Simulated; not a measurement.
# Te: the cost of one run

Computed with an electronic-structure code (DFT PBE+D3(BJ), scalar-relativistic, plane waves, PAW, unless a step's input says otherwise).

## (1) The system as given

Symmetry: P3_121, No. 152, trigonal system. Conventional cell: a = 4.068 Å, b = 4.068 Å, c = 5.128 Å, α = 90.00°, β = 90.00°, γ = 120.00°. Se (site symmetry 2) is surrounded by 2 Se at 2.44 Å.

As a file:

```cif
data_structure
_symmetry_space_group_name_H-M 'P3_121'
_symmetry_Int_Tables_number 152
_cell_length_a 4.0681
_cell_length_b 4.0681
_cell_length_c 5.1277
_cell_angle_alpha 90.000
_cell_angle_beta 90.000
_cell_angle_gamma 120.000
_cell_volume 73.49
loop_
_atom_site_label
_atom_site_type_symbol
_atom_site_symmetry_multiplicity
_atom_site_Wyckoff_symbol
_atom_site_fract_x
_atom_site_fract_y
_atom_site_fract_z
_atom_site_occupancy
Se1 Se 3 a 0.24735 0.00000 0.33333 1
```

It is the result of an earlier relaxation at this level (volume 24.50 Å³/atom; gap on the mesh: 0.52 eV).

(A quick probe on a coarse mesh, which set the mesh and smearing, is not shown.)

## (3) Rough relaxation on the coarse mesh (Te, the other end member)

File input.yaml:

```yaml
crystal:
  lattice:
    - [4.4673740613, 0.0, 0.0]
    - [-2.2336870306, 3.8688594253, 0.0]
    - [0.0, 0.0, 5.6309397044]
  atoms:
    - { symbol: Te, position: [0.2473450451, 0.0, 0.3333333333] }
    - { symbol: Te, position: [0.0, 0.2473450451, 0.6666666667] }
    - { symbol: Te, position: [0.7526549549, 0.7526549549, 0.0] }
basis:
  ecutwfc: 420
kpoints:
  mp_grid: { grid: [6, 6, 4] }
hamiltonian:
  xc: pbe
  dispersion: d3bj
scf:
  occupations: { method: gaussian, width: 0.1 }
output:
  forces: true
  stress: true
  eigenvalues: true
relax:
  adjacent_minimum: "off"
  f_tol: 0.05
  max_steps: 60
  cell: { stress_tol: 0.5 }
```

The run is started by

```
> dft run input.yaml --threads 1 --pin off --max-ram 2560MiB --backend cpu --events-out ev --progress --plain --runs-dir out
```

What time and memory should one allow on 1 thread of Intel Xeon 6975P-C (Granite Rapids), shared host?

About 22 s, with a peak of 0.37 GiB.
